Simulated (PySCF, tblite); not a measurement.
# C₂H₃ClF₂: metal-cation adducts, part 2 of 2

tblite 0.8.0 and PySCF 2.14.0. Atoms count from 0. The steps go on from the part before.

## 11. Infrared spectrum with GFN2-xTB

What the job is given:

```
{"job": {"kind": "ir", "xc": "GFN2-xTB", "basis": "xTB"}, "charge": 1, "multiplicity": 1}
C     -0.435238    -0.560201    -0.508645
C      0.198493     0.168066     0.623485
F      0.020377    -0.436256     1.847626
F     -0.357588     1.399037     0.882228
Cl     1.924280     0.469988     0.521511
H      0.015426    -1.546135    -0.612689
H     -0.296598    -0.001742    -1.433236
H     -1.502501    -0.671705    -0.312271
Li     0.768314     1.266225     2.520095
```

The log of the run:

```text
mode    cm-1     km/mol
  1      89.6     51.30
  2     131.5     54.39
  3     177.1      0.04
  4     271.6      4.40
  5     310.8      4.14
  6     326.8    135.87
  7     387.8      0.00
  8     404.0     35.15
  9     515.1     27.87
 10     621.0     18.20
 11     809.4    160.95
 12     814.1    118.68
 13    1056.5    108.52
 14    1061.3    125.40
 15    1141.6     98.35
 16    1375.4     79.15
 17    1406.2     18.10
 18    1407.1     30.44
 19    3017.9     11.32
 20    3038.3     14.34
 21    3038.5      7.37
ZPE 128.010  H(298)-E 149.796  G(298)-E 46.434 kJ/mol  S 346.68 J/(mol K)
```

Which atoms move in the most intense modes:

| cm⁻¹ | km/mol | atoms |
| --- | --- | --- |
| 132 | 54.4 | Li8 79 % |
| 327 | 135.9 | Li8 88 % |
| 809 | 160.9 | C1 41 %, F2 32 %, H6 12 % |
| 814 | 118.7 | F3 35 %, C1 28 %, C0 13 %, H5 11 % |
| 1056 | 108.5 | H6 27 %, C1 26 %, H5 23 %, C0 19 % |
| 1061 | 125.4 | H7 34 %, C1 23 %, C0 19 %, H5 13 % |
| 1142 | 98.3 | C1 72 %, C0 16 % |
| 1375 | 79.2 | H5 28 %, H6 28 %, H7 22 %, C0 21 % |

## 12. Optimising the geometry at PBE0-D3(BJ)/def2-SVP

This step treats C2H3ClF2Li+, `CC(F)(F)Cl.[Li+]`.

The job, as its differences from that of step 11:

```diff
@@ -1,2 +1,2 @@
-{"job": {"kind": "ir", "xc": "GFN2-xTB", "basis": "xTB"}, "charge": 1, "multiplicity": 1}
+{"job": {"xc": "PBE0", "basis": "def2-SVP", "d3": "d3bj", "grid": 1, "kind": "geom"}, "charge": 1, "multiplicity": 1}
 C     -0.435238    -0.560201    -0.508645
```

The log of the run:

```text
step   0  E = -744.42957469  max force = 0.013553
step   1  E = -744.43182694  max force = 0.010038
step   2  E = -744.43222244  max force = 0.001310
step   3  E = -744.43237417  max force = 0.001260
step   4  E = -744.43252840  max force = 0.002082
step   5  E = -744.43209061  max force = 0.014912
step   6  E = -744.43284799  max force = 0.005529
step   7  E = -744.43309206  max force = 0.009602
step   8  E = -744.43366255  max force = 0.006679
step   9  E = -744.43416084  max force = 0.009272
step  10  E = -744.43344370  max force = 0.007391
step  11  E = -744.43415813  max force = 0.004868
step  12  E = -744.43442198  max force = 0.005795
step  13  E = -744.43449617  max force = 0.000999
step  14  E = -744.43449569  max force = 0.000843
step  15  E = -744.43449436  max force = 0.001119
step  16  E = -744.43449407  max force = 0.000876
step  17  E = -744.43449678  max force = 0.000209
optimisation converged
```

It took 59 s on 1 thread of Arm Neoverse V1, shared host.

Relaxation path: (the energy doesn't fall at every step)

| step | energy from step 0 (eV) | largest force component (eV/Å) |
| --- | --- | --- |
| 0 | 0.0000 | 0.6969 |
| 1 | -0.0613 | 0.5162 |
| 2 | -0.0720 | 0.0674 |
| 3 | -0.0762 | 0.0648 |
| 4 | -0.0804 | 0.1071 |
| 5 | -0.0685 | 0.7668 |
| 6 | -0.0891 | 0.2843 |
| 7 | -0.0957 | 0.4938 |
| 8 | -0.1112 | 0.3434 |
| 9 | -0.1248 | 0.4768 |
| 10 | -0.1053 | 0.3801 |
| 11 | -0.1247 | 0.2503 |
| 12 | -0.1319 | 0.2980 |
| 13 | -0.1339 | 0.0514 |
| 14 | -0.1339 | 0.0433 |
| 15 | -0.1339 | 0.0575 |
| 16 | -0.1339 | 0.0450 |
| 17 | -0.1339 | 0.0107 |

Distances of close pairs at the start and the end, largest changes first:

| bond | before (Å) | after (Å) | change (Å) |
| --- | --- | --- | --- |
| Cl4–Li8 | 2.442 | 3.532 | +1.090 |
| C1–Li8 | 2.264 | 2.519 | +0.254 |
| F3–Li8 | 1.992 | 1.944 | -0.048 |
| F2–Li8 | 1.977 | 1.947 | -0.031 |
| C1–Cl4 | 1.755 | 1.728 | -0.027 |
| C1–F3 | 1.375 | 1.396 | +0.021 |
| C1–F2 | 1.377 | 1.396 | +0.019 |
| C0–H6 | 1.089 | 1.098 | +0.009 |

The final coordinates are the input of the step that follows.

| at the end point | value |
| --- | --- |
| point group (found at 0.08 Å tolerance) | Cs |
| rotational constants (GHz, main isotopes) | 4.181, 2.907, 2.459 |

## 13. Single point (C₂H₃ClF₂Li+): wB97X-D3(BJ)/def2-TZVP

Geometry: PBE0-D3(BJ)/def2-SVP.

What the job is given:

```
{"job": {"kind": "sp", "xc": "wB97X", "basis": "def2-TZVP", "d3": "d3bj", "grid": 2}, "charge": 1, "multiplicity": 1}
C     -0.417361    -0.600336    -0.409220
C      0.424791     0.127893     0.572336
F      0.046133    -0.160733     1.884234
F      0.162046     1.498744     0.558070
Cl     2.131741    -0.099624     0.432506
H     -0.236931    -1.679092    -0.311790
H     -0.148347    -0.281800    -1.425090
H     -1.477788    -0.383546    -0.221052
Li    -0.133441     1.687071     2.469877
```

The log of the run:

```text
coarse grid: 8904 points
cycle   1  E = -745.2739173438  dE =  1.053e+00  |g| = 9.128e-01  |ddm| = 2.130e+00
cycle   2  E = -745.2523907384  dE =  2.153e-02  |g| = 1.098e+00  |ddm| = 9.879e-01
cycle   3  E = -745.4472598510  dE = -1.949e-01  |g| = 4.959e-02  |ddm| = 4.516e-01
cycle   4  E = -745.4478336874  dE = -5.738e-04  |g| = 3.261e-02  |ddm| = 6.145e-02
cycle   5  E = -745.4480288572  dE = -1.952e-04  |g| = 6.291e-03  |ddm| = 2.315e-02
cycle   6  E = -745.4480431309  dE = -1.427e-05  |g| = 1.602e-03  |ddm| = 8.691e-03
cycle   7  E = -745.4480445961  dE = -1.465e-06  |g| = 4.409e-04  |ddm| = 3.646e-03
final grid: 84336 points
cycle   8  E = -745.4358929822  dE = -3.832e-04  |g| = 7.408e-03  |ddm| = 4.825e-02
cycle   9  E = -745.4358985263  dE = -5.544e-06  |g| = 3.282e-03  |ddm| = 7.146e-03
cycle  10  E = -745.4358995964  dE = -1.070e-06  |g| = 1.335e-03  |ddm| = 1.921e-03
cycle  11  E = -745.4358998284  dE = -2.320e-07  |g| = 3.354e-04  |ddm| = 6.081e-04
cycle  12  E = -745.4358998491  dE = -2.065e-08  |g| = 5.941e-05  |ddm| = 2.754e-04
cycle  13  E = -745.4358998502  dE = -1.119e-09  |g| = 2.282e-05  |ddm| = 7.711e-05
converged SCF energy = -745.4358998502
```

Run time: 8.5 s. Hardware: 1 thread of Arm Neoverse V1, shared host.

## 14. Optimising the geometry with GFN2-xTB

This step treats C₂H₃ClF₂Rb+, `CC(F)(F)Cl.[Rb+]`.

What the job is given:

```
{"job": {"kind": "relax", "xc": "GFN2-xTB", "basis": "xTB"}, "charge": 1, "multiplicity": 1}
C     -0.403600    -0.573200    -0.415700
C      0.272300     0.509200     0.353400
F      0.228300     0.245900     1.692800
F     -0.280100     1.712300     0.147900
Cl     2.007300     0.610500    -0.060300
H      0.034200    -1.542800    -0.224100
H     -0.360000    -0.335300    -1.493000
H     -1.461800    -0.583700    -0.091800
Rb     0.337500    -0.056000     4.578700
```

The log of the run:

```text
step      E/eV     max force
  0    -535.36540    1.204
  1    -535.41278    0.541
  2    -535.43304    0.349
  3    -535.44331    0.356
  4    -535.45349    0.449
  5    -535.46480    0.457
  6    -535.47954    0.364
  7    -535.49672    0.490
  8    -535.51879    0.555
  9    -535.54973    0.753
 10    -535.57785    0.619
 11    -535.60312    0.545
 12    -535.62680    0.549
 13    -535.64440    0.515
 14    -535.66396    0.582
 15    -535.67882    0.415
 16    -535.68835    0.420
 17    -535.70022    0.433
 18    -535.74384    0.811
 19    -535.79018    1.143
 20    -535.82356    1.365
 21    -535.88446    1.102
 22    -535.97727    0.621
 23    -535.99928    0.541
 24    -536.02909    0.560
 25    -536.04065    0.680
 26    -536.05770    0.458
 27    -536.07198    0.232
 28    -536.07804    0.248
 29    -536.08371    0.265
 30    -536.08901    0.220
 31    -536.09442    0.212
 32    -536.09945    0.246
 33    -536.10385    0.216
 34    -536.10725    0.157
 35    -536.11013    0.140
 36    -536.11256    0.163
 37    -536.11509    0.184
 38    -536.11854    0.196
 39    -536.12321    0.238
 40    -536.12947    0.255
 41    -536.13773    0.268
 42    -536.14813    0.290
 43    -536.16027    0.347
 44    -536.17324    0.380
 45    -536.18910    0.368
 46    -536.20567    0.456
 47    -536.21354    0.399
 48    -536.22081    0.196
 49    -536.22285    0.165
 50    -536.22474    0.139
 51    -536.22690    0.164
 52    -536.22968    0.166
 53    -536.23151    0.095
 54    -536.23231    0.058
 55    -536.23265    0.054
 56    -536.23295    0.048
 57    -536.23318    0.036
 58    -536.23330    0.020
 59    -536.23334    0.019
 60    -536.23338    0.018
 61    -536.23342    0.015
 62    -536.23347    0.017
 63    -536.23353    0.022
 64    -536.23361    0.029
 65    -536.23373    0.036
 66    -536.23390    0.039
 67    -536.23409    0.042
 68    -536.23430    0.037
 69    -536.23452    0.036
 70    -536.23474    0.032
 71    -536.23488    0.021
 72    -536.23492    0.009
```

Relaxation path: (not every step is listed)

| step | energy from step 0 (eV) | largest force (eV/Å) |
| --- | --- | --- |
| 0 | 0.0000 | 1.2045 |
| 1 | -0.0474 | 0.5411 |
| 2 | -0.0676 | 0.3489 |
| 3 | -0.0779 | 0.3555 |
| 4 | -0.0881 | 0.4487 |
| 5 | -0.0994 | 0.4573 |
| 6 | -0.1141 | 0.3641 |
| 7 | -0.1313 | 0.4899 |
| 8 | -0.1534 | 0.5552 |
| 13 | -0.2790 | 0.5150 |
| 18 | -0.3784 | 0.8106 |
| 23 | -0.6339 | 0.5408 |
| 28 | -0.7126 | 0.2485 |
| 33 | -0.7384 | 0.2158 |
| 38 | -0.7531 | 0.1963 |
| 43 | -0.7949 | 0.3470 |
| 48 | -0.8554 | 0.1955 |
| 53 | -0.8661 | 0.0949 |
| 58 | -0.8679 | 0.0201 |
| 63 | -0.8681 | 0.0222 |
| 67 | -0.8687 | 0.0415 |
| 68 | -0.8689 | 0.0373 |
| 69 | -0.8691 | 0.0357 |
| 70 | -0.8693 | 0.0318 |
| 71 | -0.8695 | 0.0215 |
| 72 | -0.8695 | 0.0085 |

Distances of close pairs at the start and the end, largest changes first:

| bond | before (Å) | after (Å) | change (Å) |
| --- | --- | --- | --- |
| F3–Rb8 | 4.810 | 2.536 | -2.275 |
| Cl4–Rb8 | 4.975 | 2.966 | -2.009 |
| C1–Rb8 | 4.263 | 2.879 | -1.384 |
| F2–Rb8 | 2.904 | 2.537 | -0.367 |
| C1–F3 | 1.340 | 1.374 | +0.035 |
| C1–Cl4 | 1.787 | 1.759 | -0.027 |
| C0–H7 | 1.107 | 1.090 | -0.017 |
| C0–H6 | 1.104 | 1.088 | -0.016 |

The end geometry stands in the next job.

## 15. Harmonic vibrations with GFN2-xTB

What the job is given:

```
{"job": {"kind": "ir", "xc": "GFN2-xTB", "basis": "xTB"}, "charge": 1, "multiplicity": 1}
C     -0.442133    -0.510872    -0.505405
C      0.183958     0.102215     0.703660
F     -0.207847    -0.500264     1.874682
F     -0.204025     1.404726     0.907604
Cl     1.943068     0.105313     0.716472
H     -0.135603    -1.550988    -0.593113
H     -0.135216     0.033562    -1.395938
H     -1.526798    -0.461843    -0.410479
Rb     0.898635     1.364922     3.190585
```

The log of the run:

```text
mode    cm-1     km/mol
  1      80.5      5.06
  2      82.6      3.78
  3     106.8      3.78
  4     177.6      0.02
  5     277.3      4.25
  6     310.3      1.55
  7     385.6      0.09
  8     393.5     27.32
  9     497.2     23.22
 10     621.5     15.64
 11     818.0    107.91
 12     831.9    148.62
 13    1062.7    124.65
 14    1064.5    116.67
 15    1134.4     95.19
 16    1376.5     72.26
 17    1411.9     16.06
 18    1413.5     28.10
 19    3026.2      7.80
 20    3047.5     10.25
 21    3049.6      4.48
ZPE 126.621  H(298)-E 149.599  G(298)-E 38.480 kJ/mol  S 372.70 J/(mol K)
```

Which atoms move in the most intense modes:

| cm⁻¹ | km/mol | atoms |
| --- | --- | --- |
| 394 | 27.3 | Cl4 51 %, F2 22 %, F3 22 % |
| 818 | 107.9 | C1 27 %, F3 22 %, F2 20 %, C0 15 % |
| 832 | 148.6 | C1 41 %, F2 18 %, F3 16 %, H6 10 % |
| 1063 | 124.7 | H7 35 %, C1 24 %, C0 19 %, H5 11 % |
| 1064 | 116.7 | C1 29 %, H6 24 %, H5 23 %, C0 18 % |
| 1134 | 95.2 | C1 72 %, C0 15 % |
| 1376 | 72.3 | H5 28 %, H6 28 %, H7 23 %, C0 21 % |
| 1414 | 28.1 | H7 51 %, H6 27 %, H5 17 % |

## 16. Optimising the geometry at PBE0-D3(BJ)/def2-SVP

This step treats C2H3ClF2Rb+, `CC(F)(F)Cl.[Rb+]`.

The job, as its differences from that of step 15:

```diff
@@ -1,2 +1,2 @@
-{"job": {"kind": "ir", "xc": "GFN2-xTB", "basis": "xTB"}, "charge": 1, "multiplicity": 1}
+{"job": {"xc": "PBE0", "basis": "def2-SVP", "d3": "d3bj", "grid": 1, "kind": "geom"}, "charge": 1, "multiplicity": 1}
 C     -0.442133    -0.510872    -0.505405
```

The log of the run:

```text
step   0  E = -761.06451694  max force = 0.040337
step   1  E = -761.08055994  max force = 0.009124
step   2  E = -761.08207592  max force = 0.005490
step   3  E = -761.08262645  max force = 0.001762
step   4  E = -761.08276514  max force = 0.000896
step   5  E = -761.08281476  max force = 0.001359
step   6  E = -761.08281749  max force = 0.001139
step   7  E = -761.08279583  max force = 0.000724
step   8  E = -761.08277721  max force = 0.000353
step   9  E = -761.08275639  max force = 0.000271
step  10  E = -761.08273902  max force = 0.000255
step  11  E = -761.08273961  max force = 0.000253
optimisation converged
```

Wall time 74 s (1 thread of Arm Neoverse V1, shared host).

Along the way:

| step | energy from step 0 (eV) | largest force component (eV/Å) |
| --- | --- | --- |
| 0 | 0.0000 | 2.0742 |
| 1 | -0.4366 | 0.4692 |
| 2 | -0.4778 | 0.2823 |
| 3 | -0.4928 | 0.0906 |
| 4 | -0.4966 | 0.0461 |
| 5 | -0.4979 | 0.0699 |
| 6 | -0.4980 | 0.0586 |
| 7 | -0.4974 | 0.0372 |
| 8 | -0.4969 | 0.0182 |
| 9 | -0.4963 | 0.0139 |
| 10 | -0.4958 | 0.0131 |
| 11 | -0.4959 | 0.0130 |

Distances of close pairs at the start and the end, largest changes first:

| bond | before (Å) | after (Å) | change (Å) |
| --- | --- | --- | --- |
| F2–Rb8 | 2.537 | 3.163 | +0.626 |
| C1–Rb8 | 2.879 | 3.417 | +0.537 |
| F3–Rb8 | 2.536 | 2.993 | +0.457 |
| Cl4–Rb8 | 2.966 | 3.380 | +0.414 |
| C1–Cl4 | 1.759 | 1.794 | +0.035 |
| C1–F2 | 1.374 | 1.348 | -0.026 |
| C1–F3 | 1.374 | 1.355 | -0.019 |
| C0–H6 | 1.088 | 1.097 | +0.009 |

The final coordinates are the input of the step that follows.

| at the end point | value |
| --- | --- |
| point group (found at 0.08 Å tolerance) | C1 |
| rotational constants (GHz, main isotopes) | 3.293, 0.858, 0.775 |

## 17. Single point (C₂H₃ClF₂Rb+): wB97X-D3(BJ)/def2-TZVP

Geometry: PBE0-D3(BJ)/def2-SVP.

What the job is given:

```
{"job": {"kind": "sp", "xc": "wB97X", "basis": "def2-TZVP", "d3": "d3bj", "grid": 2}, "charge": 1, "multiplicity": 1}
C     -0.286753    -0.385189    -0.673332
C      0.088412     0.027057     0.707520
F     -0.730496    -0.485874     1.647460
F      0.018509     1.369423     0.880344
Cl     1.757552    -0.454187     1.156914
H     -0.236591    -1.477526    -0.762388
H      0.397846     0.073546    -1.397745
H     -1.313444    -0.045709    -0.870335
Rb     0.677238     1.355692     3.799720
```

The log of the run:

```text
coarse grid: 42784 points
cycle   1  E = -761.9182515455  dE = -1.761e+00  |g| = 9.153e-01  |ddm| = 3.073e+00
cycle   2  E = -761.9124105812  dE =  5.841e-03  |g| = 1.047e+00  |ddm| = 9.840e-01
cycle   3  E = -762.0845267698  dE = -1.721e-01  |g| = 5.339e-02  |ddm| = 4.368e-01
cycle   4  E = -762.0850827333  dE = -5.560e-04  |g| = 3.005e-02  |ddm| = 6.545e-02
cycle   5  E = -762.0852523300  dE = -1.696e-04  |g| = 7.427e-03  |ddm| = 2.221e-02
cycle   6  E = -762.0852711191  dE = -1.879e-05  |g| = 1.508e-03  |ddm| = 1.028e-02
cycle   7  E = -762.0852727759  dE = -1.657e-06  |g| = 4.654e-04  |ddm| = 3.653e-03
final grid: 87536 points
cycle   8  E = -762.0852637484  dE = -1.892e-06  |g| = 4.305e-04  |ddm| = 2.935e-03
cycle   9  E = -762.0852637812  dE = -3.286e-08  |g| = 2.027e-04  |ddm| = 4.805e-04
cycle  10  E = -762.0852637895  dE = -8.300e-09  |g| = 7.500e-05  |ddm| = 2.090e-04
converged SCF energy = -762.0852637895
```

Run time: 11 s. Hardware: 1 thread of Arm Neoverse V1, shared host; peak memory 0.95 GiB.

## 18. Metal-cation adducts: wB97X-D3(BJ)/def2-TZVP

This step combines the energies above: geometries from PBE0-D3(BJ)/def2-SVP, zero-point and thermal terms from GFN2-xTB.

What the job is given:

```
{"job": {"kind": "mc", "partners": ["Ag+", "Li+", "Rb+"], "geom": {"xc": "PBE0", "basis": "def2-SVP", "d3": "d3bj", "grid": 1}, "level": {"xc": "wB97X", "basis": "def2-TZVP", "d3": "d3bj"}}, "charge": 0, "multiplicity": 1}
C     -0.419840    -0.567081    -0.410414
C      0.282996     0.500562     0.376457
F      0.210837     0.253476     1.689643
F     -0.277654     1.697631     0.168475
Cl     2.010574     0.614325    -0.071599
H      0.045166    -1.541113    -0.215302
H     -0.360444    -0.341172    -1.481990
H     -1.473208    -0.592715    -0.096808
```

Output (the driver's rows laid out field by field):

```text
metal-cation adducts, wB97X-D3(BJ)/def2-TZVP // PBE0-D3(BJ)/def2-SVP

row 1
  formula                 C2H3AgClF2
  charge                  1
  multiplicity            1
  smiles                  CC(F)(F)Cl.[Ag+]
  kept                    yes
  pieces                  1
  point_group             C1
  partner                 Ag+
  start_atom              2
  bound_to                4 Cl 2.504
  nearest                 4 Cl 2.504
  parent_bonds_kept       yes
  electronic              125.31
  enthalpy                125.44
  free_energy             93.72

row 2
  formula                 C2H3ClF2Li
  charge                  1
  multiplicity            1
  smiles                  CC(F)(F)Cl.[Li+]
  kept                    yes
  pieces                  1
  point_group             Cs
  partner                 Li+
  start_atom              2
  bound_to                2 F 1.947; 3 F 1.944
  nearest                 3 F 1.944
  parent_bonds_kept       yes
  faults                  thermal_terms_from_another_structure
  electronic              117.33
  enthalpy                117.76
  free_energy             88.26
  partner_charge          0.912

row 3
  formula                 C2H3ClF2Rb
  charge                  1
  multiplicity            1
  smiles                  CC(F)(F)Cl.[Rb+]
  kept                    yes
  pieces                  1
  point_group             C1
  partner                 Rb+
  start_atom              2
  bound_to                3 F 2.993; 4 Cl 3.38
  nearest                 3 F 2.993
  parent_bonds_kept       yes
  faults                  thermal_terms_from_another_structure
  electronic              65.66
  enthalpy                66.29
  free_energy             35.74
```

It took 4.8 min on 1 thread of Arm Neoverse V1, shared host.

Some single points behind these values are not shown above.

Energy given off on binding (kJ/mol, gas phase, 298 K for the thermal columns):

| partner | nearest atom | electronic | enthalpy | free energy |
| --- | --- | --- | --- | --- |
| Ag+ | Cl4, 2.50 Å | 125.3 | 125.4 | 93.7 |
| Li+ | F3, 1.94 Å | 117.3 | 117.8 | 88.3 |
| Rb+ | F3, 2.99 Å | 65.7 | 66.3 | 35.7 |

The driver flags rows whose values are rough: thermal terms taken from another structure (Li+, Rb+).

## 19. Summary of results

This closing draws on all 2 parts.

| quantity | value |
| --- | --- |
| strongest single infrared mode (GFN2-xTB) | 1125 cm⁻¹, 148 km/mol |
| zero-point energy (GFN2-xTB) | 30.4 kcal/mol |
| point group | Cs |
| rotational constants (main isotopes) | 5.28, 3.24, 3.15 GHz |
| binding enthalpy (−ΔH), Ag+ (wB97X-D3(BJ)/def2-TZVP) | 125.4 kJ/mol |
| binding enthalpy (−ΔH), Li+ (wB97X-D3(BJ)/def2-TZVP) | 117.8 kJ/mol |
| binding enthalpy (−ΔH), Rb+ (wB97X-D3(BJ)/def2-TZVP) | 66.3 kJ/mol |

In words: No mode is imaginary among the 18: a minimum at this level. The strongest single mode, at 1125 cm⁻¹, has its largest shares on C1, H6, H5 and C0 (the list is cut at 4 atoms). Unscaled tight-binding wavenumbers are off by several per cent, some by more. Its intensities can rank the bands wrongly. Over 8 steps the energy fell by 0.015 eV; of the close pairs, C0–H5 changed most, 1.086 to 1.097 Å (PBE0/def2-SVP). Steps that list no spin-orbit terms leave them out, which matters at and beside the heavy atoms. At wB97X-D3(BJ)/def2-TZVP the binding enthalpy (−ΔH) runs from 66.3 kJ/mol (Rb+) to 125.4 kJ/mol (Ag+). The driver flags rows whose values are rough: thermal terms taken from another structure (Li+, Rb+).
